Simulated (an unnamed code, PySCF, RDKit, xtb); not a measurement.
# Which structure has the formula CH3ClCuSn+?, part 2 of 2

Only the formula CH3ClCuSn+ is given (charge +1). Aim: find the structure of lowest free energy at 298.15 K, then its properties.

xtb, the unnamed code and PySCF; isolated molecules. The steps go on from the part before.

### 12 c406 at CCSD(T)/def2-SVP

The input, input.yaml:

```yaml
crystal:
  periodic: [false, false, false]
  atoms:
    - {symbol: C, position_ang: [0.268654, -0.166994, 1.016325]}
    - {symbol: Cl, position_ang: [-1.510267, 0.649882, -2.801127]}
    - {symbol: Cu, position_ang: [-0.476433, 0.194073, -0.748273]}
    - {symbol: Sn, position_ang: [2.155960, 0.600449, 0.426417]}
    - {symbol: H, position_ang: [0.170767, -1.262143, 1.187733]}
    - {symbol: H, position_ang: [-0.343223, 0.407938, 1.746215]}
    - {symbol: H, position_ang: [-2.026149, -0.525846, -3.073771]}
basis:
  gaussian:
    orbitals: def2-SVP
total_charge: 1
correlation:
  method: ccsd_t
  frozen_orbitals: {C: 1, H: 0, Cl: 5, Cu: 5, Sn: 4}
```

The run is started by

```bash
$ dft run input.yaml --threads 2 --pin off --max-ram 4350MiB --events-out events.jsonl --progress --plain --runs-dir runs
```

Log, shortened:

```text
Warning: RAYON_NUM_THREADS=2 ignored (pool sized by the plan → 2); use --threads N
Functional definition: HF
  name "HF"
[...]
1156 factors; integrals over basis functions are off by at most 1.2e-3 eV
[...]
mean field -63967.56861287 eV, -2350.7647877476 hartree, gradient 1.9e-6 eV, S^2 0.000000; 1 other end points of the search recorded, 0 dependent functions left out
15 core orbitals not correlated, not the lowest: weight in the atoms' cores, before any rotation towards them, 1.000 or more for the frozen orbitals, at most 0.000 for the correlated occupied ones
reference -63967.56861287 eV, -2350.7647877476 hartree; 23, 23 occupied and 66, 66 virtual orbitals, 1156 factors
second order -21.15678420 eV of doubles, -0.00000000 eV of singles
cycle   1  -19.52719569 eV  change     1.6e0 eV  update   2.2e-1
[...]
cycle  14  -20.81711057 eV  change   -2.3e-5 eV  update   2.1e-5
perturbative correction -0.87514212 eV, -0.0321608798 hartree
Total energy: -63989.26086556 eV, -2351.5619633304 hartree
```

Run time: 25 s. Hardware: 2 threads of Intel Xeon Platinum 8259CL at 2.50GHz (Skylake/Cascade Lake), shared host; peak memory 0.54 GiB.


### 13 The ranking

Energies in kcal/mol from c943a; G adds the thermal terms to the CCSD(T)/def2-SVP + MP2/def2-TZVPP - MP2/def2-SVP energy.

| label | SMILES | spin | BLYP-D3(BJ)/def2-SVP | HF/def2-SVP | MP2/def2-SVP | CCSD(T)/def2-SVP + MP2/def2-TZVPP - MP2/def2-SVP | G | share at equilibrium | T1 |
| --- | --- | --- | --- | --- | --- | --- | --- | --- | --- |
| c943a | [CH3][Sn+]([Cl])[Cu] | singlet | 0.0 | 0.0 | 0.0 | 0.0 | 0.0 | 100.0 % | 0.018 |
| c406 | [ClH][Cu]1[CH2][Sn]1 ‡ | singlet | 14.4 | 42.2 | 17.6 | 16.2 | 13.1 | < 0.1 % | 0.021 |

‡ marks the bonded skeleton alone, with all bonds drawn single: no Lewis structure was assigned that passes a check against the bond lengths.

Lowest found: c943a, `[CH3][Sn+]([Cl])[Cu]`, a singlet of point group C1. Bond lengths: C1–Sn4 2.183 Å, Cl2–Sn4 2.360 Å, Cu3–Sn4 2.457 Å, C1–H5 1.107 Å, C1–H6 1.108 Å, C1–H7 1.105 Å. Angles: C1–Sn4–Cl2 106.2°, C1–Sn4–Cu3 141.9°, Cl2–Sn4–Cu3 111.9°, Sn4–C1–H5 108.0°, Sn4–C1–H6 107.4°, Sn4–C1–H7 107.2°, H5–C1–H6 110.3°, H5–C1–H7 112.1°, H6–C1–H7 111.7°.

```xyz
7

C    -0.3331    2.0012    1.6111
Cl   -1.3037   -1.3106    0.4673
Cu    2.6332   -0.8171    0.0297
Sn    0.5070    0.1741    0.7618
H     0.2259    2.2365    2.5372
H    -0.1950    2.8077    0.8643
H    -1.4026    1.8079    1.8096
```

### 14 Density, orbitals and dipole (PBE0/def2-TZVPD)

The input, input.yaml:

```yaml
crystal:
  periodic: [false, false, false]
  atoms:
    - {symbol: C, position_ang: [-0.333135, 2.001227, 1.611097]}
    - {symbol: Cl, position_ang: [-1.303657, -1.310553, 0.467293]}
    - {symbol: Cu, position_ang: [2.633151, -0.817115, 0.029677]}
    - {symbol: Sn, position_ang: [0.507025, 0.174065, 0.761785]}
    - {symbol: H, position_ang: [0.225933, 2.236524, 2.537214]}
    - {symbol: H, position_ang: [-0.194998, 2.807674, 0.864292]}
    - {symbol: H, position_ang: [-1.402583, 1.807943, 1.809619]}
basis:
  gaussian:
    orbitals: def2-TZVPD
output:
  forces: true
  orbitals: {seedname: orbitals}
total_charge: 1
hamiltonian:
  xc: {name: PBE0}
```

The run is started by

```bash
$ dft run input.yaml --threads 2 --pin off --max-ram 4350MiB --events-out events.jsonl --progress --plain --runs-dir runs
```

Log, shortened:

```text
Warning: RAYON_NUM_THREADS=2 ignored (pool sized by the plan → 2); use --threads N
Functional definition: PBE0
  name "PBE0"
[...]
1671 factors; their error is unknown
[...]
mean field -64064.73053193 eV, -2354.3354224143 hartree, gradient 3.8e-5 eV, S^2 0.000000; 0 other end points of the search recorded, 0 dependent functions left out
[...]
reference -64064.73058165 eV, -2354.3354242417 hartree; 38, 38 occupied and 176, 176 virtual orbitals, 1671 factors
[...]
Atom 2 at     2.633151    -0.817115     0.029677 Å, force     0.171604    -0.090231    -0.063213 eV/Å
Atom 3 at     0.507025     0.174065     0.761785 Å, force    -1.172578     0.119188     0.235874 eV/Å
Atom 4 at     0.225933     2.236524     2.537214 Å, force    -0.279159    -0.093768    -0.446756 eV/Å
Atom 5 at    -0.194998     2.807674     0.864292 Å, force    -0.074482    -0.369017     0.374906 eV/Å
Atom 6 at    -1.402583     1.807943     1.809619 Å, force     0.521567     0.124605    -0.086079 eV/Å
Dipole moment:     0.983619     0.345044    -0.023627 e Å
```

It took 15 s on 2 threads of Intel Xeon Platinum 8259CL at 2.50GHz (Skylake/Cascade Lake), shared host; peak memory 0.75 GiB.

### 15 Frequencies after a tight-binding relaxation (GFN2-xTB)

The input, start.xyz:

```xyz
7
c943a
C     -0.333135     2.001227     1.611097
Cl    -1.303657    -1.310553     0.467293
Cu     2.633151    -0.817115     0.029677
Sn     0.507025     0.174065     0.761785
H      0.225933     2.236524     2.537214
H     -0.194998     2.807674     0.864292
H     -1.402583     1.807943     1.809619
```

The run is started by

```bash
$ xtb start.xyz --gfn 2 --ohess tight --chrg 1
```

Log, shortened:

```text
[...]
         ::                     SUMMARY                     ::
         :::::::::::::::::::::::::::::::::::::::::::::::::::::
         :: total energy             -13.825306792771 Eh    ::
         :: gradient norm              0.000125203291 Eh/a0 ::
         :: HOMO-LUMO gap              3.254812732126 eV    ::
         ::.................................................::
         :: SCC energy               -13.882184553104 Eh    ::
         :: -> isotropic ES            0.077791634749 Eh    ::
         :: -> anisotropic ES         -0.009829215362 Eh    ::
         :: -> anisotropic XC         -0.003770175650 Eh    ::
         :: -> dispersion             -0.004338451695 Eh    ::
         :: repulsion energy           0.056877760333 Eh    ::
         :: add. restraining           0.000000000000 Eh    ::
         :: total charge               1.000000000000 e     ::
         :::::::::::::::::::::::::::::::::::::::::::::::::::::
[...]
          | TOTAL ENERGY              -13.825306792779 Eh   |
          | TOTAL ENTHALPY            -13.781793091996 Eh   |
          | TOTAL FREE ENERGY         -13.825547039904 Eh   |
          | GRADIENT NORM               0.000124963051 Eh/α |
[...]
```

### 16 Electronic excitations (TD-B3LYP/def2-SVPD)

An in-house driver calls PySCF's response routines at TD-B3LYP/def2-SVPD; it has no typed input.

Log:

```text
coarse grid: 34384 points
cycle   1  E = -2334.7626066636  dE = -3.426e+00  |g| = 8.471e+00  |ddm| = 1.259e+01
cycle   2  E = -2215.5702228709  dE =  1.192e+02  |g| = 9.041e+00  |ddm| = 9.051e+01
cycle   3  E = -2292.9949720817  dE = -7.742e+01  |g| = 7.449e+00  |ddm| = 9.231e+01
cycle   4  E = -2344.1548938810  dE = -5.116e+01  |g| = 4.922e+00  |ddm| = 1.815e+01
cycle   5  E = -2286.4697838149  dE =  5.769e+01  |g| = 8.292e+00  |ddm| = 2.016e+01
cycle   6  E = -2352.8426653664  dE = -6.637e+01  |g| = 2.461e+00  |ddm| = 1.587e+01
cycle   7  E = -2311.2320612728  dE =  4.161e+01  |g| = 6.773e+00  |ddm| = 2.086e+01
cycle   8  E = -2339.3569594377  dE = -2.812e+01  |g| = 8.013e+00  |ddm| = 2.001e+01
cycle   9  E = -2338.9939454152  dE =  3.630e-01  |g| = 8.184e+00  |ddm| = 7.528e-01
cycle  10  E = -2337.7492482916  dE =  1.245e+00  |g| = 8.425e+00  |ddm| = 5.263e-01
cycle  11  E = -2348.7215802913  dE = -1.097e+01  |g| = 3.553e+00  |ddm| = 8.979e+00
cycle  12  E = -2354.1522950525  dE = -5.431e+00  |g| = 1.125e+00  |ddm| = 5.520e+00
cycle  13  E = -2354.2768275647  dE = -1.245e-01  |g| = 7.427e-01  |ddm| = 2.065e+00
cycle  14  E = -2354.4423629099  dE = -1.655e-01  |g| = 3.121e-01  |ddm| = 1.334e+00
cycle  15  E = -2354.4665460955  dE = -2.418e-02  |g| = 9.892e-02  |ddm| = 5.713e-01
cycle  16  E = -2354.4684126634  dE = -1.867e-03  |g| = 2.904e-02  |ddm| = 1.823e-01
cycle  17  E = -2354.4686714348  dE = -2.588e-04  |g| = 3.867e-03  |ddm| = 5.961e-02
cycle  18  E = -2354.4686742634  dE = -2.829e-06  |g| = 1.993e-03  |ddm| = 8.879e-03
final grid: 66152 points
cycle  19  E = -2354.4686162082  dE =  1.644e-06  |g| = 3.539e-03  |ddm| = 6.616e-03
cycle  20  E = -2354.4686093664  dE =  6.842e-06  |g| = 6.776e-03  |ddm| = 1.087e-02
cycle  21  E = -2354.4686190699  dE = -9.704e-06  |g| = 7.894e-04  |ddm| = 7.131e-03
cycle  22  E = -2354.4686191884  dE = -1.185e-07  |g| = 5.883e-05  |ddm| = 9.689e-04
cycle  23  E = -2354.4686191893  dE = -8.736e-10  |g| = 1.690e-05  |ddm| = 1.292e-04
converged SCF energy = -2354.4686191893

Static polarisability (au): isotropic 87.341, principal 56.324 90.749 114.950

Singlet excitations
state   eV       nm        f      main configurations
  1   3.0551    405.8   0.00964   H->L 0.99
  2   3.6006    344.3   0.11806   H->L+1 0.72, H-1->L+1 0.12
  3   3.8415    322.7   0.00000   H-4->L+1 0.94
  4   3.8481    322.2   0.00188   H-3->L+1 0.93
  5   3.9720    312.1   0.00250   H-5->L+1 0.78, H-4->L 0.09
  6   3.9744    312.0   0.00426   H-1->L 0.83, H-6->L+1 0.12
  7   4.0066    309.4   0.00211   H-6->L+1 0.50, H-3->L 0.21, H-2->L+1 0.15
  8   4.0703    304.6   0.00226   H-4->L 0.87, H-5->L+1 0.09

Triplet excitations (Tamm-Dancoff, eV): 2.6411 2.9033 3.5564
```

The roots found:

| excited state | energy (eV) | strength |
| --- | --- | --- |
| 1 | 3.055 | 0.0096 |
| 2 | 3.601 | 0.1181 |
| 3 | 3.841 | 0.0000 |
| 4 | 3.848 | 0.0019 |
| 5 | 3.972 | 0.0025 |
| 6 | 3.974 | 0.0043 |
| 7 | 4.007 | 0.0021 |
| 8 | 4.070 | 0.0023 |

### 17 One electron fewer at the same geometry (PBE0/def2-TZVPD)

Changes to input.yaml since step 14:

```diff
@@ -13,6 +13,6 @@
     orbitals: def2-TZVPD
-output:
-  forces: true
-  orbitals: {seedname: orbitals}
-total_charge: 1
+total_charge: 2
+magnetization:
+  spin_polarized: true
+  initial_magnetization: 1
 hamiltonian:
```

The run is started by

```bash
$ dft run input.yaml --threads 2 --pin off --max-ram 4350MiB --events-out events.jsonl --progress --plain --runs-dir runs
```

Log, shortened:

```text
Warning: RAYON_NUM_THREADS=2 ignored (pool sized by the plan → 2); use --threads N
[... 2 set-up lines as earlier in the session ...]
[...]
1671 factors; their error is unknown
[...]
mean field -64050.58944611 eV, -2353.8157470958 hartree, gradient 4.5e-5 eV, S^2 0.762179; 2 other end points of the search recorded, 0 dependent functions left out
reference -64050.58949588 eV, -2353.8157489248 hartree; 38, 37 occupied and 176, 177 virtual orbitals, 1671 factors
Total energy: -64050.58949588 eV, -2353.8157489248 hartree
```

It took 28 s on 2 threads of Intel Xeon Platinum 8259CL at 2.50GHz (Skylake/Cascade Lake), shared host; peak memory 0.97 GiB.

Difference from the parent: 14.14 eV.

### 18 One electron more at the same geometry (PBE0/def2-TZVPD)

Changes to input.yaml since step 17:

```diff
@@ -1 +1,4 @@
+basis:
+  gaussian:
+    orbitals: def2-TZVPD
 crystal:
@@ -10,6 +13,2 @@
     - {symbol: H, position_ang: [-1.402583, 1.807943, 1.809619]}
-basis:
-  gaussian:
-    orbitals: def2-TZVPD
-total_charge: 2
 magnetization:
@@ -18,2 +17,4 @@
 hamiltonian:
-  xc: {name: PBE0}
+  xc: pbe0
+scf:
+  lower_state_search: "off"
```

The run is started by

```bash
$ dft run input.yaml --threads 2 --pin off --max-ram 4350MiB --events-out events.jsonl --progress --plain --runs-dir runs
```

Log, shortened:

```text
Warning: RAYON_NUM_THREADS=2 ignored (pool sized by the plan → 2); use --threads N
[... 2 set-up lines as earlier in the session ...]
[...]
1671 factors; their error is unknown
[...]
mean field -64070.78539089 eV, -2354.5579343771 hartree, gradient 2.8e-6 eV, S^2 0.755357; 0 other end points of the search recorded, 0 dependent functions left out
reference -64070.78544034 eV, -2354.5579361942 hartree; 39, 38 occupied and 175, 176 virtual orbitals, 1671 factors
Total energy: -64070.78544034 eV, -2354.5579361942 hartree
Checks for a lower state left out: stability, starts, cluster_reference, orbital_swaps, neighbouring_geometries, increment
```

It took 28 s on 2 threads of Intel Xeon Platinum 8259CL at 2.50GHz (Skylake/Cascade Lake), shared host; peak memory 1 GiB.

Parent less the species with the added electron: 6.05 eV.

### 19 The triplet at the same geometry (PBE0/def2-TZVPD)

The input, input.yaml:

```yaml
crystal:
  periodic: [false, false, false]
  atoms:
    - symbol: C
      position_ang: [-0.333135, 2.001227, 1.611097]
    - symbol: Cl
      position_ang: [-1.303657, -1.310553, 0.467293]
    - symbol: Cu
      position_ang: [2.633151, -0.817115, 0.029677]
    - symbol: Sn
      position_ang: [0.507025, 0.174065, 0.761785]
    - symbol: H
      position_ang: [0.225933, 2.236524, 2.537214]
    - symbol: H
      position_ang: [-0.194998, 2.807674, 0.864292]
    - symbol: H
      position_ang: [-1.402583, 1.807943, 1.809619]
basis:
  gaussian: {orbitals: def2-TZVPD}
total_charge: 1
magnetization: {spin_polarized: true, initial_magnetization: 2}
hamiltonian: {xc: pbe0}
```

The run is started by

```bash
$ dft run input.yaml --threads 2 --pin off --max-ram 4350MiB --events-out events.jsonl --progress --plain --runs-dir runs
```

Log, shortened:

```text
Warning: RAYON_NUM_THREADS=2 ignored (pool sized by the plan → 2); use --threads N
[... 2 set-up lines as earlier in the session ...]
[...]
1671 factors; their error is unknown
[...]
mean field -64061.96818239 eV, -2354.2339079412 hartree, gradient 1.0e-5 eV, S^2 2.010704; 7 other end points of the search recorded, 0 dependent functions left out
reference -64061.96823503 eV, -2354.2339098757 hartree; 39, 37 occupied and 175, 177 virtual orbitals, 1671 factors
Total energy: -64061.96823503 eV, -2354.2339098757 hartree
```

Run time: 59 s. Hardware: 2 threads of Intel Xeon Platinum 8259CL at 2.50GHz (Skylake/Cascade Lake), shared host; peak memory 1 GiB.

It lies 2.76 eV above the singlet.

### 20 Summary of results

What follows sums up all 2 parts.

| quantity | value |
| --- | --- |
| lowest structure found | [CH3][Sn+]([Cl])[Cu], singlet, C1 |
| next finalist | [ClH][Cu]1[CH2][Sn]1 ‡, singlet, 13.1 kcal/mol higher in G |
| share at equilibrium, among the finalists | 100.0 % |
| funnel | 40 starts, 28 minima at GFN2-xTB, 9 screening runs, 1 rescued, 3 relaxed, 2 ranked |
| harmonic wavenumbers, lowest and highest (BLYP-D3(BJ)/def2-SVP) | 14 and 3112 cm⁻¹ |
| rotational constants, same geometry | 0.09621, 0.03902, 0.02792 cm⁻¹ |
| HOMO energy (PBE0/def2-TZVPD) | -12.26 eV |
| LUMO energy (PBE0/def2-TZVPD) | -7.74 eV |
| HOMO–LUMO gap (PBE0/def2-TZVPD) | 4.52 eV |
| lowest excitation (TD-B3LYP/def2-SVPD) | 3.06 eV (f = 0.010) |
| lowest triplet excitation, same level, Tamm-Dancoff | 2.64 eV |
| vertical ionisation energy | 14.14 eV |
| vertical recombination energy (electron added) | 6.05 eV |
| vertical triplet less singlet | +2.76 eV |

In words: `[CH3][Sn+]([Cl])[Cu]` comes out lowest. Among the finalists first place is clear (13.1 kcal/mol); structures outside the list aren't covered. BLYP-D3(BJ)/def2-SVP, HF/def2-SVP and MP2/def2-SVP already put its bonding pattern lowest among the structures in one piece. A large T1 diagnostic among the finalists warns that one reference determinant may not suffice. It concerns: the finalist [ClH][Cu]1[CH2][Sn]1 ‡ (singlet). Spin-orbit coupling, which matters for elements this heavy, is left out. One minimum inside the window was never screened. The search is not exhaustive (a finite list of starts, one conformer a finalist), so a lower isomer can't be ruled out. Patterns outside the rules of the enumeration were met only by chance.

‡ marks the bonded skeleton alone, with all bonds drawn single: no Lewis structure was assigned that passes a check against the bond lengths.
